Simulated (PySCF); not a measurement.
# C3H10SSeSi: a tour of settings

Which settings matter for C3H10SSeSi (`C[Se]CCS[SiH3]`)?

Programs: PySCF 2.14.0, with density-fitted response routines of our own. Each step states its level of theory. These are calculated values for one molecule in the gas phase, unless marked as measured. Atoms count from 0, in the outputs and in this text.

### 1 Starting geometry

16 atoms, charge 0, multiplicity 1; geometry from: GFN2-xTB.

Bonds of the start (Å): C0–Se1 1.95, Se1–C2 1.97, C2–C3 1.51, C3–S4 1.83, S4–Si5 2.14, C0–H6 1.09, C0–H7 1.09, C0–H8 1.09, C2–H9 1.09, C2–H10 1.09, C3–H11 1.09, C3–H12 1.09, Si5–H13 1.45, Si5–H14 1.46, Si5–H15 1.46.

### 2 NMR shieldings: PBE0/pcSseg-1

Job settings and geometry (Å):

```
{"job": {"kind": "nmr", "xc": "PBE0", "basis": "pcSseg-1", "pop": true, "scf": {"aux": "sto-3g", "max_cycle": 81}}, "charge": 0, "multiplicity": 1}
C      2.618326     0.274208     0.880729
Se     1.390276     1.313063    -0.220189
C      0.313512    -0.174507    -0.939115
C     -0.241028    -1.112098     0.111484
S     -1.067168    -0.276535     1.510915
Si    -2.666245     0.761528     0.533377
H      3.042830    -0.529145     0.283235
H      3.404034     0.949112     1.208841
H      2.081382    -0.115975     1.741633
H     -0.488530     0.307832    -1.501530
H      0.946508    -0.732416    -1.635342
H     -0.959833    -1.797351    -0.341275
H      0.556192    -1.696708     0.569688
H     -3.542721     1.116894     1.632294
H     -2.139792     1.918674    -0.180989
H     -3.255342    -0.197632    -0.397684
```

Method: GIAO PBE0/pcSseg-1 NMR shielding, non-relativistic, gas phase.

Run with:

```bash
OMP_NUM_THREADS=1 python probes_run.py task.json out
```

The driver reads the jobs from task.json and runs them one after another.

What it wrote:

```text
final grid: 124096 points
cycle   1  E = -3211.5944476391  dE = -1.333e+00  |g| = 7.497e-01  |ddm| = 4.084e+00
cycle   2  E = -3211.6470579027  dE = -5.261e-02  |g| = 3.184e-01  |ddm| = 7.693e-01
cycle   3  E = -3211.6622112041  dE = -1.515e-02  |g| = 1.766e-01  |ddm| = 5.387e-01
cycle   4  E = -3211.6707819133  dE = -8.571e-03  |g| = 4.242e-02  |ddm| = 2.270e-01
cycle   5  E = -3211.6712309580  dE = -4.490e-04  |g| = 1.402e-02  |ddm| = 6.524e-02
cycle   6  E = -3211.6712725735  dE = -4.162e-05  |g| = 2.317e-03  |ddm| = 1.683e-02
cycle   7  E = -3211.6712736508  dE = -1.077e-06  |g| = 4.953e-04  |ddm| = 3.018e-03
cycle   8  E = -3211.6712737116  dE = -6.080e-08  |g| = 2.051e-04  |ddm| = 7.778e-04
cycle   9  E = -3211.6712737248  dE = -1.321e-08  |g| = 5.089e-05  |ddm| = 2.977e-04
cycle  10  E = -3211.6712737256  dE = -7.808e-10  |g| = 2.316e-05  |ddm| = 9.907e-05
converged SCF energy = -3211.6712737256

GIAO shielding tensors (ppm)
atom      isotropic    diamagn.    paramagn.     s11        s22        s33       span
  0 C      172.602     240.495     -67.893    165.970    173.264    178.572     12.602
  1 Se    2136.119    3003.545    -867.427   1871.129   2023.305   2513.921    642.792
  2 C      164.276     246.266     -81.991    147.930    171.429    173.468     25.538
  3 C      162.096     250.323     -88.227    146.228    168.098    171.962     25.735
  4 S      702.716    1056.139    -353.424    598.979    629.055    880.112    281.133
  5 Si     460.360     872.550    -412.190    438.086    464.054    478.941     40.855
  6 H       33.725      33.771      -0.046     28.714     29.977     42.484     13.770
  7 H       33.695      31.599       2.096     28.263     29.567     43.254     14.991
  8 H       32.861      34.229      -1.368     26.196     32.439     39.947     13.751
  9 H       34.383      38.277      -3.894     29.186     32.366     41.597     12.411
 10 H       32.717      36.039      -3.322     25.361     31.482     41.308     15.948
 11 H       33.515      37.311      -3.796     27.369     31.962     41.215     13.845
 12 H       34.256      38.190      -3.934     29.052     33.038     40.677     11.625
 13 H       31.192      31.408      -0.216     27.029     28.129     38.419     11.391
 14 H       30.603      33.359      -2.756     25.255     30.993     35.560     10.305
 15 H       31.202      33.132      -1.930     27.016     29.019     37.570     10.554
```

Run time: 30 s. Hardware: 1 thread of Intel Xeon Platinum 8259CL at 2.50GHz, shared host; peak memory 0.5 GiB.

The run ended normally, but its values are not to be used for the molecule: the fitting basis sto-3g is not made for Coulomb and exchange fitting here.

### 3 Spin-spin couplings: BP86/def2-SVP

Same as in step 2 but for these lines:

```diff
@@ -1,2 +1,2 @@
-{"job": {"kind": "nmr", "xc": "PBE0", "basis": "pcSseg-1", "pop": true, "scf": {"aux": "sto-3g", "max_cycle": 81}}, "charge": 0, "multiplicity": 1}
+{"job": {"kind": "j", "xc": "BP86", "basis": "def2-SVP"}, "charge": 0, "multiplicity": 1}
 C      2.618326     0.274208     0.880729
```

Level: BP86/def2-SVP indirect spin-spin coupling, non-relativistic, gas phase.

What it wrote:

```text
coarse grid: 60320 points
cycle   1  E = -3209.2633648320  dE = -6.914e-01  |g| = 4.351e-01  |ddm| = 4.081e+00
cycle   2  E = -3209.2046153170  dE =  5.875e-02  |g| = 6.314e-01  |ddm| = 1.343e+00
cycle   3  E = -3209.3105644685  dE = -1.059e-01  |g| = 1.210e-01  |ddm| = 8.471e-01
cycle   4  E = -3209.3151592419  dE = -4.595e-03  |g| = 3.476e-02  |ddm| = 2.619e-01
cycle   5  E = -3209.3154811921  dE = -3.220e-04  |g| = 1.299e-02  |ddm| = 7.219e-02
cycle   6  E = -3209.3155263093  dE = -4.512e-05  |g| = 4.226e-03  |ddm| = 2.250e-02
cycle   7  E = -3209.3155308883  dE = -4.579e-06  |g| = 9.975e-04  |ddm| = 5.812e-03
final grid: 124096 points
cycle   8  E = -3209.3154602374  dE =  2.045e-07  |g| = 1.796e-03  |ddm| = 5.375e-03
cycle   9  E = -3209.3154575540  dE =  2.683e-06  |g| = 3.523e-03  |ddm| = 6.251e-03
cycle  10  E = -3209.3154610843  dE = -3.530e-06  |g| = 3.095e-04  |ddm| = 4.158e-03
cycle  11  E = -3209.3154610759  dE =  8.466e-09  |g| = 5.353e-05  |ddm| = 5.488e-04
cycle  12  E = -3209.3154610768  dE = -8.945e-10  |g| = 9.743e-06  |ddm| = 8.879e-05
converged SCF energy = -3209.3154610768

Indirect spin-spin couplings (Hz)
  i      j    bonds     total        FC       PSO       DSO        SD
  0 C    2 C    2     -2.320    -2.386     0.070    -0.003         -
  0 C    3 C    3      3.041     3.021    -0.035     0.055         -
  0 C    4 S    4      0.728     0.710     0.011     0.007         -
  0 C    6 H    1    172.643   170.943     0.625     1.075         -
  0 C    7 H    1    177.370   175.713     0.614     1.043         -
  0 C    8 H    1    176.148   174.497     0.549     1.102         -
  0 C    9 H    3      6.110     6.471     0.233    -0.594         -
  0 C   10 H    3      1.083     0.980     0.069     0.034         -
  0 C   13 H    6     -0.171    -0.026     0.063    -0.209         -
  0 C   15 H    6      0.367     0.515     0.085    -0.233         -
  2 C    3 C    1     77.205    77.745    -0.864     0.323         -
  2 C    4 S    2     -0.009     0.305    -0.331     0.017         -
  2 C    5 Si   3     -2.788    -2.778     0.018    -0.038     0.010
  2 C    6 H    3      2.614     2.437    -0.049     0.226         -
  2 C    7 H    3      7.855     8.205     0.208    -0.557         -
  2 C    8 H    3      0.968     0.886     0.043     0.039         -
  2 C    9 H    1    172.132   170.329     0.404     1.399         -
  2 C   10 H    1    171.911   170.165     0.424     1.322         -
  2 C   11 H    2      0.413     0.088     0.179     0.146         -
  2 C   12 H    2     -5.923    -6.128     0.011     0.195         -
  2 C   14 H    4      0.222     0.003    -0.098     0.317         -
  2 C   15 H    4      1.266     1.111    -0.032     0.187         -
  3 C    4 S    1    -13.915   -15.162     1.191     0.055         -
  3 C    5 Si   2      2.534     2.305     0.199    -0.015     0.045
  3 C    6 H    4      1.149     1.012    -0.062     0.199         -
  3 C    8 H    4      0.262     0.022    -0.158     0.398         -
  3 C    9 H    2     -5.785    -5.951     0.003     0.162         -
  3 C   10 H    2      1.627     1.321     0.177     0.129         -
  3 C   11 H    1    171.346   169.872     0.353     1.122         -
  3 C   12 H    1    175.656   174.151     0.322     1.183         -
  3 C   13 H    3      7.042     7.341     0.057    -0.357         -
  3 C   14 H    3     -0.064    -0.072     0.005     0.003         -
  3 C   15 H    3      3.791     3.655    -0.080     0.217         -
  4 S    5 Si   1     17.691    16.081     3.038    -0.018    -1.409
  4 S    9 H    3      0.474     0.274     0.178     0.022         -
  4 S   10 H    3      1.129     1.262    -0.042    -0.090         -
  4 S   11 H    2      0.239     0.067     0.172    -0.001         -
  4 S   12 H    2      4.653     4.262     0.368     0.023         -
  4 S   13 H    2      7.163     7.226    -0.042    -0.021         -
  4 S   14 H    2      1.583     1.542     0.076    -0.036         -
  4 S   15 H    2      1.008     1.069    -0.029    -0.033         -
  5 Si   6 H    6     -0.214    -0.319    -0.085     0.186     0.003
  5 Si  11 H    3     -1.698    -1.707     0.016    -0.067     0.060
  5 Si  12 H    3     -7.156    -7.276    -0.132     0.281    -0.029
  5 Si  13 H    1   -191.837  -191.987     0.720    -0.257    -0.313
  5 Si  14 H    1   -181.640  -181.697     0.671    -0.301    -0.312
  5 Si  15 H    1   -172.635  -172.702     0.613    -0.281    -0.266
  6 H    7 H    2    -10.569   -10.926     2.156    -1.800         -
  6 H    8 H    2     -7.108    -7.502     2.094    -1.701         -
  6 H    9 H    4     -1.142    -0.442     0.795    -1.495         -
  6 H   10 H    4      1.153     0.253    -0.817     1.717         -
  6 H   12 H    5      1.013    -0.061    -1.031     2.105         -
  6 H   13 H    7     -0.494     0.091     0.383    -0.968         -
  6 H   14 H    7     -0.615     0.011     0.404    -1.031         -
  6 H   15 H    7     -0.406    -0.013     0.344    -0.738         -
  7 H    8 H    2    -10.083   -10.504     2.120    -1.700         -
  7 H    9 H    4     -0.987     0.469     1.037    -2.492         -
  7 H   10 H    4     -1.159    -0.413     0.711    -1.458         -
  7 H   11 H    5     -0.666    -0.060     0.903    -1.509         -
  7 H   12 H    5     -0.237    -0.134     0.544    -0.647         -
  7 H   13 H    7     -0.479     0.011     0.306    -0.797         -
  7 H   14 H    7     -0.608    -0.009     0.321    -0.920         -
  7 H   15 H    7     -0.522     0.096     0.445    -1.063         -
  8 H    9 H    4     -1.225    -0.391     0.810    -1.644         -
  8 H   11 H    5     -0.190    -0.095     0.576    -0.671         -
  8 H   12 H    5      1.073    -0.338    -1.478     2.890         -
  8 H   13 H    7     -0.380    -0.003     0.089    -0.466         -
  8 H   14 H    7     -0.344     0.003     0.117    -0.464         -
  8 H   15 H    7     -0.463    -0.006     0.248    -0.705         -
  9 H   10 H    2    -10.379   -11.133     1.744    -0.990         -
  9 H   11 H    3      4.146     3.381     0.128     0.637         -
  9 H   12 H    3      9.085     9.473     1.710    -2.098         -
  9 H   13 H    5     -1.027    -0.169     0.164    -1.022         -
  9 H   14 H    5      1.245    -0.232    -1.124     2.601         -
  9 H   15 H    5      0.930    -0.006    -0.739     1.675         -
 10 H   11 H    3      1.161     0.673     0.456     0.032         -
 10 H   12 H    3      3.669     2.907     0.097     0.664         -
 10 H   13 H    5     -0.903    -0.146     0.595    -1.352         -
 10 H   14 H    5     -0.232    -0.141     0.540    -0.630         -
 11 H   12 H    2    -11.021   -11.349     1.773    -1.445         -
 11 H   13 H    4     -1.058    -0.215     0.291    -1.134         -
 11 H   15 H    4      1.217     0.193    -0.817     1.841         -
 12 H   14 H    4     -0.654    -0.080     0.686    -1.259         -
 12 H   15 H    4     -0.575    -0.289     0.632    -0.918         -
 13 H   14 H    2      3.350     4.943     0.564    -2.157         -
 13 H   15 H    2     -0.621     1.058     0.576    -2.255         -
 14 H   15 H    2      7.189     8.546     0.474    -1.832         -
```

Run time: 44 s. Hardware: 1 thread of Intel Xeon Platinum 8259CL at 2.50GHz, shared host; peak memory 0.65 GiB.

The basis is not made for couplings: without tight functions at the nuclei these values are rough.

Beyond four bonds or across contacts, the largest of 1 Hz or more: H9–H14 1.2 Hz, H8–H12 1.1 Hz, H9–H13 -1.0 Hz, H6–H12 1.0 Hz.

Couplings of 1 Hz or more over one to four bonds, nine at most for each number, with means over like pairs (isotopes 13C, 1H, 33S, 29Si):

| pair | bonds | J (Hz) | Fermi contact (Hz) | dihedral (°) |
| --- | --- | --- | --- | --- |
| Si5–H13 | 1 | -182.0 | -182.1 | – |
| C0–H6 | 1 | 175.4 | 173.7 | – |
| C3–H11 | 1 | 173.5 | 172.0 | – |
| C2–H9 | 1 | 172.0 | 170.2 | – |
| C2–C3 | 1 | 77.2 | 77.7 | – |
| S4–Si5 | 1 | 17.7 | 16.1 | – |
| C3–S4 | 1 | -13.9 | -15.2 | – |
| H11–H12 | 2 | -11.0 | -11.3 | – |
| H9–H10 | 2 | -10.4 | -11.1 | – |
| H6–H7 | 2 | -9.3 | -9.6 | – |
| H13–H14 | 2 | 3.3 | 4.8 | – |
| S4–H13 | 2 | 3.3 | 3.3 | – |
| C2–H11 | 2 | -2.8 | -3.0 | – |
| C3–Si5 | 2 | 2.5 | 2.3 | – |
| S4–H11 | 2 | 2.4 | 2.2 | – |
| C0–C2 | 2 | -2.3 | -2.4 | – |
| H9–H12 | 3 | 5.1 | 5.1 | – |
| Si5–H11 | 3 | -4.4 | -4.5 | – |
| H9–H11 | 3 | 3.9 | 3.1 | 52 |
| C2–H6 | 3 | 3.8 | 3.8 | – |
| C0–H9 | 3 | 3.6 | 3.7 | – |
| C3–H13 | 3 | 3.6 | 3.6 | – |
| C0–C3 | 3 | 3.0 | 3.0 | 52 |
| C2–Si5 | 3 | -2.8 | -2.8 | 61 |

Where two rows join the same classes of atoms, they are different kinds of pair (such as cis and trans), each a mean over its own pairs alone.

Means hide unlike values in this fixed geometry: H13–H14 from -0.6 to 7.2 Hz; S4–H13 from 1.0 to 7.2 Hz; C2–H11 from -5.9 to 0.4 Hz. They hold only if the pairs exchange fast.

The spin-dipole term was solved for some atoms only; pairs without it lack that part.

The response was solved for the nuclei of C, H, Si alone, so couplings that need other nuclei can be missing.

Quadrupole couplings from the field gradients of the same density:

| atom | isotope | eQq/h (MHz) | η |
| --- | --- | --- | --- |
| S4 | 33S | 32.9 | 0.80 |

(Continued in part 2 of 2.)
